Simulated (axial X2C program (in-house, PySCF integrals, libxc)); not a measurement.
# All-electron X2C curves of LvH⁺ in the non-relativistic limit (speed of light times 100)

Aim: find the lowest determinant of LvH⁺, scan the bond at several levels and fit the constants.

The runs use an in-house X2C program for linear molecules on PySCF integrals; all-electron X2C, Lv dyall-v2z, H dyall-v2z.

All values are calculated.

### 1 Set-up

task.json reads:

```json
{"zs": [116, 1], "q": 1, "bas": ["dyall-v2z", "dyall-v2z"], "levels": ["PBE0", "HF", "B3LYP", "LDA"], "cc": false, "r0": 2.07, "npts": 10, "nst": 2, "ntry": 6, "opt": {"cfac": 100}}
```

Keys: zs atomic numbers; q charge; bas basis sets; levels methods (HF also brings MP2); cc coupled cluster on or off; r0 starting distance in Å; npts points asked for on the curve; nst determinants followed; ntry starts of the search; cfac factor on the speed of light (100 gives the non-relativistic limit).

Run with:

```console
$ python so2c_b.py task.json out
```

The Hamiltonian is the X2C one with the speed of light multiplied by 100, which is the non-relativistic limit. Basis: Lv dyall-v2z contracted to [11s10p8d5f], H dyall-v2z contracted to [5s1p]; Gaussian nuclei, density fitting. Masses: Lv 293.000 u, H 1.008 u.

Notation: σ, π±, δ± give the projection m of an orbital's angular momentum (0, ±1, ±2), α and β its spin, Λ and M_S the sums; ω is the projection of a spinor's total angular momentum and Ω the sum. Logs are in hartree.

The results follow Hamiltonian by Hamiltonian and level by level.

### 2 Search for the lowest determinant

PBE0 moves the distance from 2.070 Å to 1.901 Å and compares determinants there.

Spin-free determinants:

```csv
ΔE (eV),state,open shells
0.00,"M_S = 1, Λ = 0","beyond closed shells: π+α, π-α"
0.80,"M_S = 0, Λ = 0","beyond closed shells: π+β, π-α"
0.80,"M_S = 0, Λ = 2","beyond closed shells: π+α, π+β"
3.25,"M_S = 1, Λ = 1","beyond closed shells: σα, π+α, π+β, π-α"
3.50,"M_S = 0, Λ = 1","beyond closed shells: σβ, π+α, π+β, π-α"
5.12,"M_S = 1, Λ = 1","beyond closed shells: σα, π+α"
5.37,"M_S = 0, Λ = 1","beyond closed shells: σα, π+β"
```

### 3 PBE0, non-rel.

State followed: M_S = 1, Λ = 0 (beyond closed shells: π+α, π-α). The scan is laid around 1.901 Å, a first estimate of the minimum, and this SCF restarts from the orbitals of the search.

The SCF at the reference distance of 1.901 Å:

```text
spin-free X2C-1e  PBE0
basis functions 124  fitting functions 863  grid points 5069
iter        total energy     max residual
   1     -44490.220212914     3.97e-05
   2     -44490.220212950     2.80e-05
   3     -44490.220212966     1.39e-05
   4     -44490.220212974     2.48e-06
   5     -44490.220212975     4.10e-07
converged
one-electron -60872.15906844  Coulomb 16984.60094944  exact exchange -157.24462495  xc functional -477.70813523  nuclear repulsion 32.29066621
```

Along the bond, energies from the lowest point:

| R (Å) | E (eV) | μ (D) | HOMO (eV) | LUMO (eV) | iterations |
| --- | --- | --- | --- | --- | --- |
| 1.654 | 0.5894 | 0.69 | -13.76 | -10.35 | 8 |
| 1.730 | 0.2506 | 0.64 | -13.75 | -10.34 | 8 |
| 1.787 | 0.1011 | 0.60 | -13.74 | -10.33 | 8 |
| 1.844 | 0.0221 | 0.57 | -13.74 | -10.33 | 9 |
| 1.901 | 0.0000 | 0.55 | -13.73 | -10.32 | 5 |
| 1.968 | 0.0306 | 0.54 | -13.73 | -10.31 | 10 |
| 2.034 | 0.1083 | 0.53 | -13.72 | -10.31 | 10 |
| 2.120 | 0.2582 | 0.54 | -13.72 | -10.30 | 10 |
| 2.224 | 0.4927 | 0.56 | -13.71 | -10.28 | 10 |
| 2.376 | 0.8838 | 0.65 | -13.70 | -10.25 | 10 |

Dipoles are positive if H is the positive end and refer to the centre of mass.

Outer orbitals at the reference distance:

```
symmetry  occupied  ε (eV)             atomic character
      σα       yes  -21.65    73% Lv s, 24% H s, 3% H p
      σβ       yes  -20.16    64% Lv s, 32% H s, 3% H p
      σα       yes  -15.83  52% Lv p, 33% H s, 13% Lv s
      σβ       yes  -15.36  48% Lv p, 29% H s, 21% Lv s
     π-α       yes  -13.73                     99% Lv p
     π+α       yes  -13.73                     99% Lv p
     π-β        no  -10.32                     99% Lv p
     π+β        no  -10.32                     99% Lv p
      σα        no   -6.98  39% Lv p, 32% H s, 20% Lv d
      σβ        no   -6.46  42% Lv p, 28% H s, 18% Lv d
```

PBE0 fields in the half plane through the axis: z from -2.4 to 4.2 Å across, distance from the axis 0.15 to 2.25 Å upwards; Lv lies at z = 0 and H at z = 1.901 Å; the ELF is damped to zero where the density is low.

log10 density (e/bohr³). Ten even steps from '0' (-6.50 ) to '9' (2.12 ):
```
23334444444433332221100
33344444444444333222100
33444555555444443322110
34445555555554444332211
34455566666555554433221
44455667776655555443321
44556677877666665543321
44556678987666665543321
```

ELF. Ten even steps from ' ' (0.00 ) to '@' (1.00 ):
```
      ..--==++****++==--..                    
    ..--++####%%%%##**==::..                  
  ..--++##%%%%%%######++--::....              
  ::++##%%####****++++++==----====::          
..--**####**==--------====**%%%%%%%%==        
..==####**----++**++--::++%%@@@@@@@@%%::      
..++####++--++++--++**::++@@@@@@@@@@@@**      
::++##**==--**++++++**::++@@@@@@@@@@@@##      
```

Re = 1.898 Å, ωe = 1948 cm⁻¹, ωexe = 27.6 cm⁻¹, Be = 4.658 cm⁻¹, De = 2.47 eV, μ = 0.55 D.

### 4 HF, non-rel.

Output at 1.901 Å:

```text
spin-free X2C-1e  HF
basis functions 124  fitting functions 863  grid points 5069
iter        total energy     max residual
   1     -44484.245952597     5.24e-01
   2     -44484.268959331     8.00e-03
   3     -44484.269660764     3.81e-03
   4     -44484.269778415     1.16e-03
   5     -44484.269808711     4.59e-04
   6     -44484.269820692     1.55e-04
   7     -44484.269822320     4.63e-05
   8     -44484.269822402     2.04e-05
   9     -44484.269822413     1.39e-05
  10     -44484.269822422     9.09e-06
  11     -44484.269822428     3.46e-06
  12     -44484.269822428     3.71e-07
converged
one-electron -60869.02746961  Coulomb 16981.53211316  exact exchange -629.06513219  xc functional 0.00000000  nuclear repulsion 32.29066621
```

Re = 1.885 Å, ωe = 2052 cm⁻¹, Be = 4.724 cm⁻¹, De = 1.51 eV, μ = 0.58 D.

### 5 B3LYP, non-rel.

The SCF at the reference distance of 1.901 Å:

```text
spin-free X2C-1e  B3LYP
basis functions 124  fitting functions 863  grid points 5069
iter        total energy     max residual
   1     -44490.750312718     6.43e-02
   2     -44490.751086509     1.92e-03
   3     -44490.751092922     2.11e-03
   4     -44490.751142197     1.89e-04
   5     -44490.751142781     7.29e-05
   6     -44490.751142922     6.62e-05
   7     -44490.751142970     2.80e-05
   8     -44490.751142984     4.64e-06
   9     -44490.751142985     1.08e-06
converged
one-electron -60871.31427794  Coulomb 16983.73485081  exact exchange -125.78998952  xc functional -509.67239254  nuclear repulsion 32.29066621
```

Re = 1.905 Å, ωe = 1916 cm⁻¹, ωexe = 28.1 cm⁻¹, Be = 4.625 cm⁻¹, De = 2.61 eV, μ = 0.47 D.

### 6 LDA, non-rel.

Output at 1.901 Å:

```text
spin-free X2C-1e  LDA
basis functions 124  fitting functions 863  grid points 5069
iter        total energy     max residual
   1     -44476.466768782     1.14e+00
   2     -44476.476983700     7.72e-03
   3     -44476.476750528     6.82e-03
   4     -44476.477182105     3.42e-03
   5     -44476.477477873     4.10e-04
   6     -44476.477479939     8.09e-05
   7     -44476.477480015     1.25e-05
   8     -44476.477480016     3.28e-06
converged
one-electron -60871.13381311  Coulomb 16983.48596432  exact exchange 0.00000000  xc functional -621.12029744  nuclear repulsion 32.29066621
```

Re = 1.912 Å, ωe = 1869 cm⁻¹, ωexe = 28.2 cm⁻¹, Be = 4.593 cm⁻¹, De = 3.00 eV, μ = 0.66 D.

### 7 Correlated methods, non-rel.

Correlated methods: 16 electrons correlated (frozen shells, counted by type: Lv 6 s, 5 p, 3 d, 2 f; H none), 90 virtual spinors in MP2.

MP2: Re = 1.884 Å, ωe = 2000 cm⁻¹, Be = 4.73 cm⁻¹, De = 1.97 eV.

### 8 A higher determinant, non-rel.

State: M_S = 0, Λ = 0 (beyond closed shells: π+β, π-α).

Output at the reference distance:

```text
spin-free X2C-1e  PBE0
basis functions 124  fitting functions 863  grid points 5069
iter        total energy     max residual
   1     -44490.190836371     9.78e-06
   2     -44490.190836371     9.75e-06
converged
one-electron -60871.72475230  Coulomb 16984.15860992  exact exchange -157.23196791  xc functional -477.68339229  nuclear repulsion 32.29066621
```

| R (Å) | E above the lowest PBE0 point (eV) |
| --- | --- |
| 1.654 | 1.388 |
| 1.730 | 1.049 |
| 1.787 | 0.900 |
| 1.844 | 0.821 |
| 1.901 | 0.799 |
| 1.968 | 0.831 |
| 2.034 | 0.909 |
| 2.120 | 1.061 |
| 2.224 | 1.299 |

Re = 1.898 Å, ωe = 1954 cm⁻¹, ωexe = 26.9 cm⁻¹, Be = 4.661 cm⁻¹, μ = 0.57 D. ⟨S²⟩ = 1.00 against 0.00 for a pure state, so this determinant mixes spins. Te = 0.80 eV.

### 9 The non-rel. curves together

Energy (eV) of the followed determinant, non-rel., from each level's lowest point:

| R (Å) | PBE0 | HF | MP2 | B3LYP | LDA |
| --- | --- | --- | --- | --- | --- |
| 1.654 | 0.589 | 0.570 | 0.540 | 0.609 | 0.618 |
| 1.730 | 0.251 | 0.229 | 0.215 | 0.265 | 0.274 |
| 1.787 | 0.101 | 0.083 | 0.077 | 0.111 | 0.119 |
| 1.844 | 0.022 | 0.012 | 0.010 | 0.027 | 0.032 |
| 1.901 | 0.000 | 0.000 | 0.000 | 0.000 | 0.000 |
| 1.968 | 0.031 | 0.046 | 0.044 | 0.024 | 0.018 |
| 2.034 | 0.108 | 0.141 | 0.133 | 0.095 | 0.081 |
| 2.120 | 0.258 | 0.312 | 0.298 | 0.236 | 0.212 |
| 2.224 | 0.493 | 0.558 | 0.563 | 0.460 | 0.421 |
| 2.376 | 0.884 | 0.873 | 0.999 | 0.836 | 0.778 |

The whole job took 52 s on 1 thread of Arm Neoverse N1, shared host; peak memory 0.26 GiB.

### 10 Constants

Lowest determinant that the search found at its distance, non-rel.: M_S = 1, Λ = 0 (beyond closed shells: π+α, π-α).

```tsv
Hamiltonian	level	Re (Å)	ωe (cm⁻¹)	De (eV)	μ (D)
non-rel.	PBE0	1.898	1948	2.47	0.55
non-rel.	HF	1.885	2052	1.51	0.58
non-rel.	MP2	1.884	2000	1.97	n/a
non-rel.	B3LYP	1.905	1916	2.61	0.47
non-rel.	LDA	1.912	1869	3.00	0.66
```

Dipoles are positive if H is the positive end and refer to the centre of mass.

Time per point (s) on 1 thread of Arm Neoverse N1, shared host (non-rel. runs); the times are rough: PBE0 0.4, HF 0.28, MP2 0.35, B3LYP 0.43, LDA 0.17.

Bond lengths run from 1.884 Å (non-rel. MP2) to 1.912 Å (non-rel. LDA).

De refers to Lv+ + H, each in the lowest determinant found, which need not be this curve's own limit. The state is a single determinant with fixed occupations, the lowest that a limited PBE0 search found. De is counted from the lowest determinant-based energies of the atoms at the same level, without counterpoise correction. With several unpaired electrons one determinant need not be a pure state. The spin-free determinant is spin-contaminated at some levels, which hurts MP2 most. These are model numbers, with the speed of light changed.
